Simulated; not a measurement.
# CdAu: a trial structure relaxed, part 2 of 4

Aim: relax CdAu from this start, FeSi (B20) type (P2_13, No. 198), and see where it ends.

DFT PBE, scalar-relativistic, plane waves, PAW.

## Step 3: Rough relaxation on the coarse mesh

The input, input.yaml:

```yaml
crystal:
  lattice:
    - [5.2620421616, 0.0, 0.0]
    - [0.0, 5.2620421616, 0.0]
    - [0.0, 0.0, 5.2620421616]
  atoms:
    - { symbol: Cd, position: [0.134, 0.134, 0.134] }
    - { symbol: Cd, position: [0.366, 0.866, 0.634] }
    - { symbol: Cd, position: [0.634, 0.366, 0.866] }
    - { symbol: Cd, position: [0.866, 0.634, 0.366] }
    - { symbol: Au, position: [0.8445, 0.8445, 0.8445] }
    - { symbol: Au, position: [0.6555, 0.1555, 0.3445] }
    - { symbol: Au, position: [0.3445, 0.6555, 0.1555] }
    - { symbol: Au, position: [0.1555, 0.3445, 0.6555] }
basis:
  ecutwfc: 420
kpoints:
  mp_grid: { grid: [4, 4, 4] }
hamiltonian:
  xc: pbe
scf:
  occupations: { method: gaussian, width: 0.1 }
  lower_state_search: "off"
output:
  forces: true
  stress: true
  eigenvalues: true
relax:
  adjacent_minimum: "off"
  f_tol: 0.04
  max_steps: 70
  cell: { stress_tol: 0.4 }
```

Started as:

```bash
$ dft run input.yaml --threads 1 --pin off --max-ram 2560MiB --backend cpu --events-out ev --progress --plain --runs-dir out
```

Output:

```text
Warning: RAYON_NUM_THREADS=1 ignored (pool sized by the plan → 1); use --threads N
Engine: dft, aarch64-unknown-linux-gnu
Pseudopotentials: kind: paw
Pseudopotential: Cd, paw, valence charge 20, recommended cutoff 420 eV (normal), Cd.paw
Pseudopotential: Au, paw, valence charge 19, recommended cutoff 420 eV (normal), Au.paw
Functional definition: PBE
  parameter kappa = 0.804
  parameter beta = 0.06672455060314922
  exchange = pbe_x(kappa = kappa, mu = beta*pi^2/3)
  correlation = pbe_c(beta = beta)
Crystal: 8 atoms, lattice volume = 145.701 Å³
Basis set: ecut = 420 eV, 2897 PW (Γ), exchange–correlation on 72×72×72 points (8 copies of the dense FFT grid, shifted against one another)
Bands: 94, of which v1, the nominal top of the filled ones, is band 78 counted from 1 (77 counted from 0)
Symmetry: 12 space group operations
Space group: P213 (ITA 198), of the structure as read, at distance tolerance 5.3e-5 Å
k-points: 11 of 64 (time reversal used)
Non-local potential: Cd, projectors of the file, l = 0: 3, l = 1: 2, l = 2: 2, l = 3: 1
Non-local potential: Au, projectors of the file, l = 0: 3, l = 1: 2, l = 2: 2, l = 3: 1
PAW form: soft (Blöchl's): semilocal exchange-correlation on the pseudo side does not see the compensation charge
PAW one-centre angular grid: Cd, 590 points (default); XC on 64 Gauss nodes
PAW one-centre angular grid: Au, 590 points (default); XC on 64 Gauss nodes
Initial density: superposition of atomic densities (neutral atoms: chi_scale 0, normalization atom), corrected by the library's trained network
Initial wavefunctions: pseudopotential atomic-orbital guess
Functional: x = pbe(κ = 0.804, μ = 0.2195149727645171), c = pbe(β = 0.06672455060314922)
SCF iter   1: F=—  HF=-85615.544215 eV  |F-HF|=—  |Δ(HF+E_count)|=         —  Δρ=2.90e-3  dr2=1.16e-2  ethr=1.77e-3  ⟨swp⟩=5.2  Hψ=3275  notcnv=0  defer=44
preconditioner: auto → Resta (q_TF=auto, 2.760 Å⁻¹)  ε∞=6.8  [insulator: Δε(μ)=0.150 eV  Ē_g=12.291 eV  σ=0.100 eV  W_gap=0.55  n_scr=56 (ndim 8)  ℏωp=29.5 eV  f_vac=0.000  D(μ)=1.77/eV (n_scr^D=6)  ε∞_Penn≈6.8]
SCF iter   2: F=—  HF=-85615.546775 eV  |F-HF|=—  |Δ(HF+E_count)|=   2.56e-3  Δρ=1.43e-3  dr2=1.79e-3  ethr=7.44e-6  ⟨swp⟩=2.0  Hψ=1533  notcnv=0  defer=49
SCF iter   3: F=—  HF=-85615.547031 eV  |F-HF|=—  |Δ(HF+E_count)|=   2.57e-4  Δρ=4.96e-4  dr2=2.00e-4  ethr=1.15e-6  ⟨swp⟩=2.6  Hψ=1403  notcnv=0  defer=49
SCF iter   4: F=—  HF=-85615.547118 eV  |F-HF|=—  |Δ(HF+E_count)|=   8.70e-5  Δρ=6.68e-5  dr2=4.61e-6  ethr=1.28e-7  ⟨swp⟩=2.0  Hψ=1301  notcnv=0  defer=49
SCF iter   5: F=—  HF=-85615.547070 eV  |F-HF|=—  |Δ(HF+E_count)|=   4.88e-5  Δρ=2.49e-5  dr2=4.95e-7  ethr=2.96e-9  ⟨swp⟩=2.0  Hψ=1705  notcnv=0  defer=49
SCF iter   6: F=-85615.547070 eV  HF=-85615.547070 eV  |F-HF|=6.07e-9  |Δ(HF+E_count)|=   2.91e-8  Δρ=5.89e-6  dr2=3.65e-8  ethr=6.41e-11  ⟨swp⟩=9.5  Hψ=4703  notcnv=0
SCF 1 converged in 6 iterations: F = -85615.547070 eV  dr2 = 3.65e-8
relax step   1: F+E_penalty+E_count = -85615.54706969 eV  Δ(F+E_penalty+E_count) = +0.000e0 eV  max|allowed force component| = 7.622e-1 eV/Å  Δτ_max = 0.0000 Å  P = +12.067 GPa  Ω = 145.701 Å³  (6 SCF iters, dr2 threshold 1.00e-7 eV, accepted)
Crystal: 8 atoms, lattice volume = 168.310 Å³
Basis set: ecut = 420 eV, 3287 PW (Γ), exchange–correlation on 72×72×72 points (8 copies of the dense FFT grid, shifted against one another)
Initial density: handed on by an earlier stage of this run
Initial wavefunctions: those handed on with the density
iter 1 solved again at ethr=6.88e-4 eV; its pass at ethr=3.10e-3 eV (dr2=1.07e0 eV) is discarded
SCF iter   1: F=—  HF=-85616.559656 eV  |F-HF|=—  |Δ(HF+E_count)|=         —  Δρ=2.03e-2  dr2=1.07e0  ethr=6.88e-4  ⟨swp⟩=1.6  Hψ=5121  notcnv=0
preconditioner: auto → Resta (q_TF=auto, 2.694 Å⁻¹)  ε∞=6.9  [insulator: Δε(μ)=0.200 eV  Ē_g=11.281 eV  σ=0.100 eV  W_gap=0.63  n_scr=56 (ndim 8)  ℏωp=27.5 eV  f_vac=0.000  D(μ)=1.75/eV (n_scr^D=6)  ε∞_Penn≈6.9]
SCF iter   2: F=—  HF=-85616.278527 eV  |F-HF|=—  |Δ(HF+E_count)|=   2.81e-1  Δρ=8.67e-3  dr2=1.50e-1  ethr=6.88e-4  ⟨swp⟩=2.0  Hψ=1424  notcnv=0
SCF iter   3: F=—  HF=-85616.235683 eV  |F-HF|=—  |Δ(HF+E_count)|=   4.28e-2  Δρ=2.72e-3  dr2=1.22e-2  ethr=9.61e-5  ⟨swp⟩=2.0  Hψ=1578  notcnv=0  defer=3
SCF iter   4: F=—  HF=-85616.233571 eV  |F-HF|=—  |Δ(HF+E_count)|=   2.11e-3  Δρ=6.28e-4  dr2=6.20e-4  ethr=7.85e-6  ⟨swp⟩=2.1  Hψ=1577  notcnv=0  defer=3
SCF iter   5: F=—  HF=-85616.233521 eV  |F-HF|=—  |Δ(HF+E_count)|=   4.99e-5  Δρ=1.66e-4  dr2=5.36e-5  ethr=3.97e-7  ⟨swp⟩=2.0  Hψ=1628  notcnv=0  defer=3
SCF iter   6: F=—  HF=-85616.233517 eV  |F-HF|=—  |Δ(HF+E_count)|=   4.49e-6  Δρ=6.76e-5  dr2=7.07e-6  ethr=3.43e-8  ⟨swp⟩=2.3  Hψ=1681  notcnv=0  defer=3
SCF iter   7: F=-85616.233516 eV  HF=-85616.233516 eV  |F-HF|=3.50e-8  |Δ(HF+E_count)|=   7.98e-7  Δρ=1.33e-5  dr2=3.27e-7  ethr=5.13e-10  ⟨swp⟩=7.7  Hψ=5216  notcnv=0
SCF 2 converged in 7 iterations: F = -85616.233516 eV  dr2 = 3.27e-7
relax step   2: F+E_penalty+E_count = -85616.23351576 eV  Δ(F+E_penalty+E_count) = -6.864e-1 eV  max|allowed force component| = 1.026e-1 eV/Å  Δτ_max = 0.1300 Å  P = -4.209 GPa  Ω = 168.310 Å³  energy of the carried Pulay correction = -9.403e-3 eV  (7 SCF iters, dr2 threshold 8.00e-7 eV, accepted)
Crystal: 8 atoms, lattice volume = 161.944 Å³
Basis set: ecut = 420 eV, 3119 PW (Γ), exchange–correlation on 72×72×72 points (8 copies of the dense FFT grid, shifted against one another)
iter 1 solved again at ethr=4.77e-5 eV; its pass at ethr=3.10e-3 eV (dr2=7.44e-2 eV) is discarded
SCF iter   1: F=—  HF=-85616.385234 eV  |F-HF|=—  |Δ(HF+E_count)|=         —  Δρ=5.09e-3  dr2=7.45e-2  ethr=4.77e-5  ⟨swp⟩=1.8  Hψ=4994  notcnv=0
preconditioner: auto → Resta (q_TF=auto, 2.711 Å⁻¹)  ε∞=6.9  [insulator: Δε(μ)=0.225 eV  Ē_g=11.477 eV  σ=0.100 eV  W_gap=0.66  n_scr=56 (ndim 8)  ℏωp=28.0 eV  f_vac=0.000  D(μ)=1.66/eV (n_scr^D=6)  ε∞_Penn≈6.9]
SCF iter   2: F=—  HF=-85616.366776 eV  |F-HF|=—  |Δ(HF+E_count)|=   1.85e-2  Δρ=1.89e-3  dr2=7.12e-3  ethr=4.77e-5  ⟨swp⟩=2.0  Hψ=1252  notcnv=0
SCF iter   3: F=—  HF=-85616.364850 eV  |F-HF|=—  |Δ(HF+E_count)|=   1.93e-3  Δρ=7.84e-4  dr2=9.08e-4  ethr=4.56e-6  ⟨swp⟩=2.6  Hψ=1503  notcnv=0
SCF iter   4: F=—  HF=-85616.364618 eV  |F-HF|=—  |Δ(HF+E_count)|=   2.33e-4  Δρ=1.30e-4  dr2=2.15e-5  ethr=5.82e-7  ⟨swp⟩=2.0  Hψ=1874  notcnv=0
SCF iter   5: F=—  HF=-85616.364761 eV  |F-HF|=—  |Δ(HF+E_count)|=   1.43e-4  Δρ=4.00e-5  dr2=2.35e-6  ethr=1.38e-8  ⟨swp⟩=2.0  Hψ=1705  notcnv=0
SCF iter   6: F=-85616.364760 eV  HF=-85616.364760 eV  |F-HF|=6.33e-8  |Δ(HF+E_count)|=   2.65e-7  Δρ=1.27e-5  dr2=2.82e-7  ethr=5.13e-10  ⟨swp⟩=6.3  Hψ=4257  notcnv=0
SCF 3 converged in 6 iterations: F = -85616.364760 eV  dr2 = 2.82e-7
relax step   3: F+E_penalty+E_count = -85616.36476029 eV  Δ(F+E_penalty+E_count) = -1.312e-1 eV  max|allowed force component| = 8.085e-2 eV/Å  Δτ_max = 0.0184 Å  P = -1.516 GPa  Ω = 161.944 Å³  energy of the carried Pulay correction = -6.894e-3 eV  (6 SCF iters, dr2 threshold 8.00e-7 eV, accepted)
Crystal: 8 atoms, lattice volume = 158.997 Å³
Basis set: ecut = 420 eV, 3071 PW (Γ), exchange–correlation on 72×72×72 points (8 copies of the dense FFT grid, shifted against one another)
iter 1 solved again at ethr=1.58e-5 eV; its pass at ethr=3.10e-3 eV (dr2=2.46e-2 eV) is discarded
SCF iter   1: F=—  HF=-85616.398008 eV  |F-HF|=—  |Δ(HF+E_count)|=         —  Δρ=3.68e-3  dr2=2.55e-2  ethr=1.58e-5  ⟨swp⟩=1.8  Hψ=4321  notcnv=0
preconditioner: auto → Resta (q_TF=auto, 2.720 Å⁻¹)  ε∞=6.9  [insulator: Δε(μ)=0.278 eV  Ē_g=11.610 eV  σ=0.100 eV  W_gap=0.67  n_scr=56 (ndim 8)  ℏωp=28.2 eV  f_vac=0.000  D(μ)=1.66/eV (n_scr^D=6)  ε∞_Penn≈6.9]
SCF iter   2: F=—  HF=-85616.390936 eV  |F-HF|=—  |Δ(HF+E_count)|=   7.07e-3  Δρ=1.53e-3  dr2=3.18e-3  ethr=1.58e-5  ⟨swp⟩=2.5  Hψ=1501  notcnv=0
SCF iter   3: F=—  HF=-85616.389997 eV  |F-HF|=—  |Δ(HF+E_count)|=   9.39e-4  Δρ=4.33e-4  dr2=1.96e-4  ethr=2.04e-6  ⟨swp⟩=2.0  Hψ=1467  notcnv=0
SCF iter   4: F=—  HF=-85616.390144 eV  |F-HF|=—  |Δ(HF+E_count)|=   1.46e-4  Δρ=1.18e-4  dr2=1.36e-5  ethr=1.25e-7  ⟨swp⟩=2.0  Hψ=1536  notcnv=0
SCF iter   5: F=-85616.390142 eV  HF=-85616.390142 eV  |F-HF|=2.49e-7  |Δ(HF+E_count)|=   1.65e-6  Δρ=1.94e-5  dr2=5.97e-7  ethr=5.13e-10  ⟨swp⟩=3.8  Hψ=4366  notcnv=0
SCF 4 converged in 5 iterations: F = -85616.390142 eV  dr2 = 5.97e-7
relax step   4: F+E_penalty+E_count = -85616.39014167 eV  Δ(F+E_penalty+E_count) = -2.538e-2 eV  max|allowed force component| = 7.762e-3 eV/Å  Δτ_max = 0.0293 Å  P = -0.016 GPa  Ω = 158.997 Å³  energy of the carried Pulay correction = -5.697e-3 eV  (5 SCF iters, dr2 threshold 8.00e-7 eV, accepted)
Basis set: ecut = 420 eV, 3071 PW (Γ), exchange–correlation on 80×80×80 points (8 copies of the dense FFT grid, shifted against one another)
Initial wavefunctions: pseudopotential atomic-orbital guess (no wavefunctions were taken with the density)
iter 1 solved again at ethr=1.87e-8 eV; its pass at ethr=3.10e-3 eV (dr2=2.92e-5 eV) is discarded
SCF iter   1: F=—  HF=-85616.393774 eV  |F-HF|=—  |Δ(HF+E_count)|=         —  Δρ=4.16e-4  dr2=1.71e-5  ethr=1.87e-8  ⟨swp⟩=3.5  Hψ=6056  notcnv=0
preconditioner: auto → Resta (q_TF=auto, 2.720 Å⁻¹)  ε∞=6.9  [insulator: Δε(μ)=0.269 eV  Ē_g=11.612 eV  σ=0.100 eV  W_gap=0.66  n_scr=56 (ndim 8)  ℏωp=28.2 eV  f_vac=0.000  D(μ)=1.62/eV (n_scr^D=6)  ε∞_Penn≈6.9]
SCF iter   2: F=—  HF=-85616.394560 eV  |F-HF|=—  |Δ(HF+E_count)|=   7.86e-4  Δρ=2.10e-4  dr2=4.55e-6  ethr=1.09e-8  ⟨swp⟩=3.0  Hψ=2115  notcnv=0
SCF iter   3: F=—  HF=-85616.394817 eV  |F-HF|=—  |Δ(HF+E_count)|=   2.56e-4  Δρ=3.14e-5  dr2=1.56e-7  ethr=2.91e-9  ⟨swp⟩=2.3  Hψ=1547  notcnv=0
SCF iter   4: F=—  HF=-85616.394821 eV  |F-HF|=—  |Δ(HF+E_count)|=   4.66e-6  Δρ=2.62e-6  dr2=7.66e-9  ethr=1.00e-10  ⟨swp⟩=2.0  Hψ=1726  notcnv=0
SCF iter   5: F=-85616.394821 eV  HF=-85616.394821 eV  |F-HF|=6.11e-10  |Δ(HF+E_count)|=   1.83e-8  Δρ=9.02e-7  dr2=1.18e-9  ethr=3.28e-12  ⟨swp⟩=5.3  Hψ=3326  notcnv=0
SCF 5 converged in 5 iterations: F = -85616.394821 eV  dr2 = 1.18e-9
relax step   5: F+E_penalty+E_count = -85616.39482127 eV  Δ(F+E_penalty+E_count) = -4.680e-3 eV  max|allowed force component| = 7.722e-3 eV/Å  Δτ_max = 0.0000 Å  P = -0.041 GPa  Ω = 158.997 Å³  stress off target by 4.13e-2 GPa  SCF on the basis re-selected at this cell (its energy is not comparable with the rows above)  (5 SCF iters)
basis re-selected at this cell: Δ(F+E_penalty+E_count) = -4.680e-3 eV, ΔP = -0.025 GPa vs the last step (what re-selecting the basis moved, of the pressure what is left beyond the Pulay correction that the steps carried, after the strain that the cell walked since its last selection, with what the two solves' SCF thresholds leave and, on support functions, any second-order correction that the steps lacked; it is no measure of the basis error at this ecutwfc). The dense FFT grid was sized anew with the basis: this SCF ran on 40×40×40 points, the steps before it on 36×36×36, so part of this shift can come from that change (see relax.cell in the input reference). This SCF's stress stands 4.13e-2 GPa from its target on what of the cell is left free (relax.cell.stress_tol is 4.00e-1 GPa) and its largest allowed force component is 7.72e-3 eV/Å (relax.f_tol is 4.00e-2 eV/Å): within both
SCF converged after 5 iterations
Free energy (F): -85616.394821 eV
Harris-Foulkes:  -85616.394821 eV  (|F-HF|=6.11e-10)
Internal energy: -85616.386743 eV  (E = F + TS)
E sigma→0 (E₀):  -85616.390782 eV
Entropy (-TS):   -0.008079 eV (-1.010 meV/atom)
Fermi energy:    16.485347 eV
--- Per-component energies (eV) ---
  E_band       = -2545.632794
  E_kinetic    = 4436.560766
  E_local      = -19047.989071  (includes V_loc(G=0)·N_el)
  E_nonlocal   = 424.435522
  E_hartree    = 8616.283303
  E_xc         = -1620.317436
  E_vxc        = -1989.215143  (∫ρ·V_xc dr)
  E_paw        = -55156.147663  (= ΣΔE_a)
  E_vpaw       = -3601.996562  (= ΣTr[D̂ρ^β])
  E_aug_tail   = 0.005707  (compensation charges beyond the density's cutoff)
  E_ewald      = -23269.217872
  E_smearing   = -0.008079  (= −TS)
  E_closure    = 0.000000  (closes the sum)
  Σ components = -85616.394821   (vs F -85616.394821, Δ=0.00e0)
--- Forces (eV/Å), atoms counted from 1 ---
  atom   1  Cd     0.00772221     0.00772221     0.00772221
  atom   2  Cd    -0.00772221    -0.00772221     0.00772221
  atom   3  Cd     0.00772221    -0.00772221    -0.00772221
  atom   4  Cd    -0.00772221     0.00772221    -0.00772221
  atom   5  Au     0.00494846     0.00494846     0.00494846
  atom   6  Au    -0.00494846    -0.00494846     0.00494846
  atom   7  Au     0.00494846    -0.00494846    -0.00494846
  atom   8  Au    -0.00494846     0.00494846    -0.00494846
  max |Σ_I F_I| component: 4.42e-17 eV/Å
--- Stress (GPa, compression-positive) ---
       -0.041277      -0.000000       0.000000
       -0.000000      -0.041277      -0.000000
        0.000000       0.000000      -0.041277
  P = ⅓ Tr σ = -0.0413 GPa (-0.413 kbar)
--- Band table (eV; the first three rows and the last of 11) ---
  k-point 0: bands = ["-89.0623", "-89.0616", "-89.0616", "-89.0616", "-86.1376", "-86.1370", "-86.1370", "-86.1370", "-47.2010", "-47.2010", "-47.2010", "-47.1971", "-47.1971", "-47.1963", "-47.1963", "-47.1963", "-47.1898", "-47.1898", "-47.1898", "-47.1867", "-40.5433", "-40.5433", "-40.5433", "-40.5345", "-40.4877", "-40.4877", "-40.4877", "-40.4788", "-40.4788", "-40.4749", "-40.4749", "-40.4749", "7.4954", "7.4954", "7.4954", "7.5029", "7.5837", "7.5837", "7.5837", "7.7352", "7.7352", "7.7352", "7.8310", "7.8631", "7.8631", "7.9448", "7.9448", "7.9448", "8.0912", "8.0912", "8.0912", "8.1530", "8.1530", "10.9609", "10.9609", "10.9609", "11.7343", "11.7343", "11.7343", "11.8713", "12.0387", "12.0387", "12.0387", "12.2993", "12.2993", "12.4052", "12.4052", "12.4052", "12.8864", "12.8864", "12.8864", "13.1775", "13.1775", "14.7439", "14.7439", "14.7439", "15.7005", "15.7005", "15.7005", "20.3394", "20.3394", "20.3394", "20.7578", "20.7578", "20.7578", "20.8114", "20.8114", "20.8667", "21.7678", "21.7678", "21.7678", "25.8456", "26.3432", "26.3432"]
  k-point 1: bands = ["-89.0622", "-89.0618", "-89.0616", "-89.0615", "-86.1375", "-86.1372", "-86.1370", "-86.1369", "-47.2020", "-47.2015", "-47.1994", "-47.1973", "-47.1970", "-47.1966", "-47.1965", "-47.1957", "-47.1901", "-47.1899", "-47.1892", "-47.1871", "-40.5445", "-40.5437", "-40.5409", "-40.5354", "-40.4902", "-40.4889", "-40.4837", "-40.4784", "-40.4775", "-40.4761", "-40.4759", "-40.4746", "7.4267", "7.4771", "7.4840", "7.5645", "7.5906", "7.6455", "7.6907", "7.7090", "7.7796", "7.7928", "7.8316", "7.8361", "7.8913", "7.9186", "7.9489", "7.9814", "8.0190", "8.1033", "8.1311", "8.1794", "8.1870", "10.5031", "10.9747", "11.1653", "11.6286", "11.7304", "11.8562", "11.8750", "12.0052", "12.0395", "12.0420", "12.1991", "12.2248", "12.3415", "12.4852", "12.6362", "12.7318", "12.9669", "13.0649", "13.0967", "13.1693", "13.3513", "14.9892", "15.2445", "15.6552", "15.7243", "17.9770", "18.3998", "18.4658", "18.8083", "18.9557", "20.7128", "20.9956", "21.1658", "21.8110", "22.9814", "23.2807", "23.6122", "23.9006", "24.6770", "24.9520", "25.2390"]
  k-point 2: bands = ["-89.0620", "-89.0620", "-89.0615", "-89.0615", "-86.1373", "-86.1373", "-86.1369", "-86.1369", "-47.2021", "-47.2021", "-47.1979", "-47.1979", "-47.1971", "-47.1971", "-47.1958", "-47.1958", "-47.1900", "-47.1900", "-47.1881", "-47.1881", "-40.5444", "-40.5444", "-40.5379", "-40.5379", "-40.4904", "-40.4904", "-40.4796", "-40.4796", "-40.4771", "-40.4771", "-40.4756", "-40.4756", "7.4089", "7.4089", "7.5395", "7.5395", "7.6120", "7.6120", "7.7106", "7.7106", "7.7763", "7.7763", "7.8593", "7.8593", "7.8857", "7.8857", "7.9806", "7.9806", "8.0343", "8.0343", "8.2149", "8.2149", "9.1522", "9.1522", "11.0949", "11.0949", "11.6583", "11.6583", "11.8839", "11.8839", "11.9347", "11.9347", "12.1184", "12.1184", "12.4918", "12.4918", "12.6578", "12.6578", "12.8050", "12.8050", "12.9809", "12.9809", "13.2340", "13.2340", "15.3460", "15.3460", "16.2115", "16.2115", "16.8003", "16.8003", "17.9088", "17.9088", "21.1521", "21.1521", "21.8981", "21.8981", "22.1025", "22.1025", "22.6946", "22.6946", "24.1028", "24.1028", "26.6344", "26.6344"]
  k-point 10: bands = ["-89.0618", "-89.0618", "-89.0618", "-89.0618", "-86.1371", "-86.1371", "-86.1371", "-86.1371", "-47.2009", "-47.2009", "-47.2009", "-47.2009", "-47.1953", "-47.1953", "-47.1953", "-47.1953", "-47.1892", "-47.1892", "-47.1892", "-47.1892", "-40.5414", "-40.5414", "-40.5414", "-40.5414", "-40.4866", "-40.4866", "-40.4866", "-40.4866", "-40.4748", "-40.4748", "-40.4748", "-40.4748", "7.5469", "7.5469", "7.5469", "7.5469", "7.6339", "7.6339", "7.6339", "7.6339", "7.6891", "7.6891", "7.6891", "7.6891", "8.0186", "8.0186", "8.0186", "8.0186", "8.0229", "8.0229", "8.0229", "8.0229", "10.8464", "10.8464", "10.8464", "10.8464", "11.8007", "11.8007", "11.8007", "11.8007", "12.0993", "12.0993", "12.0993", "12.0993", "12.4002", "12.4002", "12.4002", "12.4002", "12.9866", "12.9866", "12.9866", "12.9866", "13.4765", "13.4765", "13.4765", "13.4765", "14.3979", "14.3979", "14.3979", "14.3979", "23.5731", "23.5731", "23.5731", "23.5731", "24.1148", "24.1148", "24.1148", "24.1148", "24.3868", "24.3868", "24.3868", "24.3868", "25.1094", "25.1094"]
--- Relaxed structure (4 steps of the walk, 4 accepted, 1 SCFs on fresh bases) ---
  F+E_penalty+E_count = -85616.39482127 eV   max|allowed force component| = 7.722e-3 eV/Å   (the final SCF, on the basis selected at the relaxed cell)
  cell:  # Å, volume = 158.9966 Å³
    - [5.417462520319271, 0.0, 0.0]
    - [0.0, 5.417462520319271, -1.0271626370065257e-33]
    - [-1.0271626370065257e-33, -1.0271626370065257e-33, 5.417462520319271]
  atoms:
    - { symbol: Cd, position: [0.15350225293815786, 0.15350225293815786, 0.15350225293815786] }
    - { symbol: Cd, position: [0.34649774706184217, 0.8464977470618421, 0.6535022529381579] }
    - { symbol: Cd, position: [0.6535022529381579, 0.34649774706184217, 0.8464977470618421] }
    - { symbol: Cd, position: [0.8464977470618421, 0.6535022529381579, 0.34649774706184217] }
    - { symbol: Au, position: [0.8466571741012305, 0.8466571741012305, 0.8466571741012305] }
    - { symbol: Au, position: [0.6533428258987696, 0.15334282589876955, 0.34665717410123054] }
    - { symbol: Au, position: [0.34665717410123054, 0.6533428258987696, 0.15334282589876955] }
    - { symbol: Au, position: [0.15334282589876955, 0.34665717410123054, 0.6533428258987696] }
```

Run time: 70 s. Hardware: 1 thread of Arm Neoverse V2, shared host; peak memory 0.45 GiB.

Step by step:

```csv
step,energy from step 1 (eV/cell),largest force component (eV/Å),pressure (GPa),volume (Å³)
1,0.0000,0.7622,12.07,145.70
2,-0.6864,0.1026,-4.21,168.31
3,-0.8177,0.0808,-1.52,161.94
4,-0.8431,0.0078,-0.02,159.00
5,-0.8478,0.0077,-0.04,159.00
```

Step 1 is the start. Step 5 repeats the geometry before it on a plane-wave basis chosen anew for that cell, so its energy need not be comparable with the rows above.

|  | before | after | change |
| --- | --- | --- | --- |
| a (Å) | 5.262 | 5.417 | +3.0 % |
| b (Å) | 5.262 | 5.417 | +3.0 % |
| c (Å) | 5.262 | 5.417 | +3.0 % |
| volume (Å³/atom) | 18.21 | 19.87 | +9.1 % |
| shortest distance (Å) | 2.639 | 2.879 | +9.1 % |
| space group (0.01 Å) | P2_13 | P2_13 | same |

The run keeps the 12 symmetry operations of the start, so it could not have lowered the symmetry.

(Part 2 of 4 ends here.)
